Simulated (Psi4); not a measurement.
# Si2H4ClF (SMILES F[SiH]([SiH3])Cl): B3LYP/6-31G(d) (Cartesian functions)

What is the vertical singlet–triplet gap of Si2H4ClF at B3LYP/6-31G* (Cartesian functions)? 

The calculation is run with Psi4 1.11.

1 further run of the same task is left out (set aside as unsound or not needed). Runs told in other sessions of the task aren't counted.

**1. Starting point**

Si2H4ClF has 8 atoms, charge 0, and is taken as a singlet. As SMILES, `F[SiH]([SiH3])Cl`. Geometry: relaxed at PBE0-D4/def2-TZVP.

Bond lengths: F1–Si2 1.597 Å, Si2–Si3 2.339 Å, Si2–Cl4 2.049 Å, Si2–H5 1.481 Å, Si3–H6 1.487 Å, Si3–H7 1.486 Å, Si3–H8 1.485 Å. Some angles: F1–Si2–Si3 109.8°, F1–Si2–Cl4 107.9°, Si3–Si2–Cl4 109.0°, F1–Si2–H5 107.2°, Si3–Si2–H5 115.4°, Cl4–Si2–H5 107.3°, Si2–Si3–H6 110.0°, Si2–Si3–H7 108.3°, Si2–Si3–H8 109.2°, H6–Si3–H7 109.5°.

**2. Energy and gradient at B3LYP/6-31G(d) (Cartesian functions)**

Input file clfh4si2.json:

```json
{
  "schema_name": "qcschema_input",
  "schema_version": 1,
  "molecule": {
    "schema_name": "qcschema_molecule",
    "schema_version": 2,
    "symbols": ["F", "Si", "Si", "Cl", "H", "H", "H", "H"],
    "geometry": [-2.51144602, 3.3954599, 0.30462385, -0.72357613, 1.53596939, -1.26177013, 1.01856238, -1.49855282, 1.4386485, -2.89902885, -0.24585337, -3.92288246, 1.12741061, 3.12825263, -2.63106568, 2.56190171, -0.24774309, 3.42475066, 2.65223062, -3.20081811, -0.08390384, -1.05182156, -2.97461789, 2.62596342],
    "molecular_charge": 0,
    "molecular_multiplicity": 1,
    "fix_symmetry": "c1"
  },
  "driver": "gradient",
  "model": {
    "method": "b3lyp",
    "basis": "6-31G*"
  },
  "keywords": {
    "puream": false,
    "e_convergence": 1e-09,
    "d_convergence": 1e-08,
    "scf_type": "pk",
    "dft_radial_points": 99,
    "dft_spherical_points": 590,
    "scf_properties": ["MAYER_INDICES", "LOWDIN_CHARGES", "DIPOLE"]
  }
}
```

Launch:

```
$ psi4 --qcschema clfh4si2.json -n 1 --memory 2200MB
```

stdout:

```text
[...]
  Running in c1 symmetry.
[...]
  Nuclear repulsion =  276.204993575526203
[...]
  Multiplicity = 1
[...]
  Nalpha       = 29
  Nbeta        = 29
[...]
    Number of basis functions: 80
[...]
   @RKS iter   1: -1141.45766113561581   -3.58681e-01   5.10748e-03 ADIIS/DIIS
[...]
   @RKS iter  11: -1141.53275751770275    0.00000e+00   2.40486e-09 DIIS
[...]
    Orbital Energies [Eh]
    ---------------------
    Doubly Occupied:
       1A   -101.545634     2A    -66.207286     3A    -66.137343
       4A    -24.705351     5A     -9.465444     6A     -7.226484
       7A     -7.220806     8A     -7.220368     9A     -5.351613
      10A     -5.293352    11A     -3.712437    12A     -3.710537
      13A     -3.707764    14A     -3.651398    15A     -3.651277
      16A     -3.651204    17A     -1.196319    18A     -0.839586
      19A     -0.584211    20A     -0.537145    21A     -0.465356
      22A     -0.457631    23A     -0.446532    24A     -0.385772
      25A     -0.371445    26A     -0.366742    27A     -0.353195
      28A     -0.339196    29A     -0.298541
[...]
  @RKS Final Energy: -1141.53275751770275
   => Energetics <=
    Nuclear Repulsion Energy =            276.2049935755262027
    One-Electron Energy =               -2130.1074656394434896
    Two-Electron Energy =                 778.5784989973664096
    DFT Exchange-Correlation Energy =     -66.2087844511520700
    Empirical Dispersion Energy =           0.0000000000000000
    VV10 Nonlocal Energy =                  0.0000000000000000
    Total Energy =                      -1141.5327575177029757
[...]
 Multipole Moments:
 ------------------------------------------------------------------------------------
     Multipole            Electronic (a.u.)      Nuclear  (a.u.)        Total (a.u.)
 ------------------------------------------------------------------------------------
 L = 1.  Multiply by 2.5417464519 to convert [e a0] to [Debye]
 Dipole X            :         -5.8523056            6.5030866            0.6507810
 Dipole Y            :          3.5610357           -3.6919599           -0.1309242
 Dipole Z            :         -4.2463889            4.5109509            0.2645619
 Magnitude           :                                                    0.7145979
[...]
  -Total Gradient:
     Atom            X                  Y                   Z
    ------   -----------------  -----------------  -----------------
       1        0.007401784902    -0.008143873906    -0.006653898884
       2       -0.010810706780     0.002523078373    -0.001304285946
       3       -0.000236695028    -0.000294820490     0.000442954672
       4        0.005587674555     0.004607625888     0.007896360625
       5       -0.000976362646    -0.000082970671     0.000908808813
       6       -0.000359109379     0.000250784395    -0.000540793130
       7       -0.000439618736     0.000628576017    -0.000299844121
       8       -0.000197865184     0.000516297839    -0.000468830345
[...]
```

The result, in JSON:

```text
{
 "driver": "gradient",
 "model": {
  "method": "b3lyp",
  "basis": "6-31G*"
 },
 "success": true,
 "return_result": [0.007401784902041714, -0.008143873905757909, -0.0066538988840830204, -0.01081070677964513, 0.0025230783728410824, -0.0013042859464242901, -0.00023669502773808427, -0.00029482049043309116, 0.00044295467206417055, 0.005587674555014507, 0.004607625887869296, 0.007896360624823406, -0.0009763626462806901, -8.297067103360534e-05, 0.000908808813331774, -0.0003591093791290578, 0.00025078439513431805, -0.0005407931295006857, -0.00043961873635615933, 0.0006285760170199745, -0.00029984412075390043, -0.00019786518420168708, 0.000516297839082025, -0.00046883034479868607],
 "properties": {
  "calcinfo_nbasis": 80,
  "calcinfo_nmo": 80,
  "calcinfo_nalpha": 29,
  "calcinfo_nbeta": 29,
  "calcinfo_natom": 8,
  "nuclear_repulsion_energy": 276.2049935755262,
  "return_energy": -1141.5327575177027,
  "return_gradient": [0.007401784902041714, -0.008143873905757909, -0.0066538988840830204, -0.01081070677964513, 0.0025230783728410824, -0.0013042859464242901, -0.00023669502773808427, -0.00029482049043309116, 0.00044295467206417055, 0.005587674555014507, 0.004607625887869296, 0.007896360624823406, -0.0009763626462806901, -8.297067103360534e-05, 0.000908808813331774, -0.0003591093791290578, 0.00025078439513431805, -0.0005407931295006857, -0.00043961873635615933, 0.0006285760170199745, -0.00029984412075390043, -0.00019786518420168708, 0.000516297839082025, -0.00046883034479868607],
  "scf_one_electron_energy": -2130.1074656394435,
  "scf_two_electron_energy": 778.5784989973664,
  "scf_xc_energy": -66.20878445115207,
  "scf_dipole_moment": [0.6507810460364682, -0.13092419148865764, 0.26456192539598344],
  "scf_total_energy": -1141.5327575177027,
  "scf_total_gradient": [0.007401784902041714, -0.008143873905757909, -0.0066538988840830204, -0.01081070677964513, 0.0025230783728410824, -0.0013042859464242901, -0.00023669502773808427, -0.00029482049043309116, 0.00044295467206417055, 0.005587674555014507, 0.004607625887869296, 0.007896360624823406, -0.0009763626462806901, -8.297067103360534e-05, 0.000908808813331774, -0.0003591093791290578, 0.00025078439513431805, -0.0005407931295006857, -0.00043961873635615933, 0.0006285760170199745, -0.00029984412075390043, -0.00019786518420168708, 0.000516297839082025, -0.00046883034479868607],
  "scf_iterations": 11
 }
}
```

It took 10 s on 1 thread of AMD EPYC 9R45 (Zen 5), shared host; peak memory 1.1 GiB.

**3. The triplet: the energy at UB3LYP/6-31G(d) (Cartesian functions)**

Input file job.inp:

```
memory 2200 mb

molecule {
  0 3
  F     -1.329000     1.796800     0.161200
  Si    -0.382900     0.812800    -0.667700
  Si     0.539000    -0.793000     0.761300
  Cl    -1.534100    -0.130100    -2.075900
  H      0.596600     1.655400    -1.392300
  H      1.355700    -0.131100     1.812300
  H      1.403500    -1.693800    -0.044400
  H     -0.556600    -1.574100     1.389600
  units angstrom
  symmetry c1
  no_reorient
  no_com
}

set basis 6-31G*
set reference uks
set puream false
set e_convergence 1e-09
set d_convergence 1e-08
set scf_type pk
set dft_radial_points 99
set dft_spherical_points 590
set maxiter 100

result, w = energy('b3lyp', return_wfn=True)
oeprop(w, 'LOWDIN_CHARGES', 'DIPOLE', 'QUADRUPOLE')
```

Launch:

```
$ psi4 -n 1 job.inp job.out
```

job.out:

```text
[...]
  Running in c1 symmetry.
[...]
  Nuclear repulsion =  276.204993495700592
[...]
  Multiplicity = 3
[...]
  Nalpha       = 30
  Nbeta        = 28
[...]
    Number of basis functions: 80
[...]
   @UKS iter   1: -1141.19787200875840   -9.88920e-02   5.47105e-03 ADIIS/DIIS
[...]
   @UKS iter  19: -1141.30880444741365   -4.32010e-12   7.18638e-09 DIIS
[...]
   @S^2 Observed:                2.002904270E+00
[...]
    Orbital Energies [Eh]
    ---------------------
    Alpha Occupied:
       1A   -101.569499     2A    -66.217925     3A    -66.176183
       4A    -24.711772     5A     -9.488197     6A     -7.249468
       7A     -7.245734     8A     -7.242169     9A     -5.361370
      10A     -5.327350    11A     -3.723052    12A     -3.720248
      13A     -3.718522    14A     -3.690582    15A     -3.684122
      16A     -3.682932    17A     -1.202412    18A     -0.860192
      19A     -0.613340    20A     -0.551057    21A     -0.479446
      22A     -0.466212    23A     -0.457946    24A     -0.403030
      25A     -0.387204    26A     -0.384145    27A     -0.378885
      28A     -0.355200    29A     -0.338563    30A     -0.084452
    Alpha Virtual:
[...]
  @UKS Final Energy: -1141.30880444741365
   => Energetics <=
    Nuclear Repulsion Energy =            276.2049934957005917
    One-Electron Energy =               -2129.0095483847262585
    Two-Electron Energy =                 777.6470347327010586
    DFT Exchange-Correlation Energy =     -66.1512842910890271
    Empirical Dispersion Energy =           0.0000000000000000
    VV10 Nonlocal Energy =                  0.0000000000000000
    Total Energy =                      -1141.3088044474136495
  UHF NO Occupations:
  HONO-2 :   28  A 1.9993345
  HONO-1 :   29  A 1.0000000
[...]
 Multipole Moments:
 ------------------------------------------------------------------------------------
     Multipole            Electronic (a.u.)      Nuclear  (a.u.)        Total (a.u.)
 ------------------------------------------------------------------------------------
 L = 1.  Multiply by 2.5417464519 to convert [e a0] to [Debye]
 Dipole X            :         63.0343359          -62.4669758            0.5673601
 Dipole Y            :        -24.0383565           23.6085375           -0.4298190
 Dipole Z            :         58.2291487          -58.1353456            0.0938031
 Magnitude           :                                                    0.7179421
 L = 2.  Multiply by 1.3450342976 to convert [e a0^2] to [Debye ang]
 Quadrupole XX       :       -273.3015594          237.4700059          -35.8315535
 Quadrupole XY       :        105.4426115         -104.0281695            1.4144420
[...]
```

It took 18 s on 1 thread of AMD EPYC 9R45 (Zen 5), shared host; peak memory 1.1 GiB.

**4. Outcome**

At B3LYP/6-31G* (Cartesian functions):

| quantity | value |
| --- | --- |
| singlet: total energy | -1141.53276 Eh |
| singlet: dipole moment | 1.82 D |
| singlet: HOMO energy | -8.12 eV |
| singlet: LUMO energy | -0.44 eV |
| singlet: HOMO–LUMO gap | 7.68 eV |
| singlet: largest force on an atom | 0.661 eV/Å |
| triplet: total energy | -1141.30880 Eh |
| triplet: dipole moment | 1.82 D |
| triplet: HOMO energy (highest over α and β) | -2.30 eV |
| triplet: ⟨S²⟩ | 2.003 |
| vertical energy of the triplet above the singlet | 6.094 eV |

**Reading.** At this shape the triplet lies 6.09 eV (141 kcal/mol) above the singlet. The largest force (singlet) is 0.66 eV/Å: the shape isn't a stationary point for this species at this level.
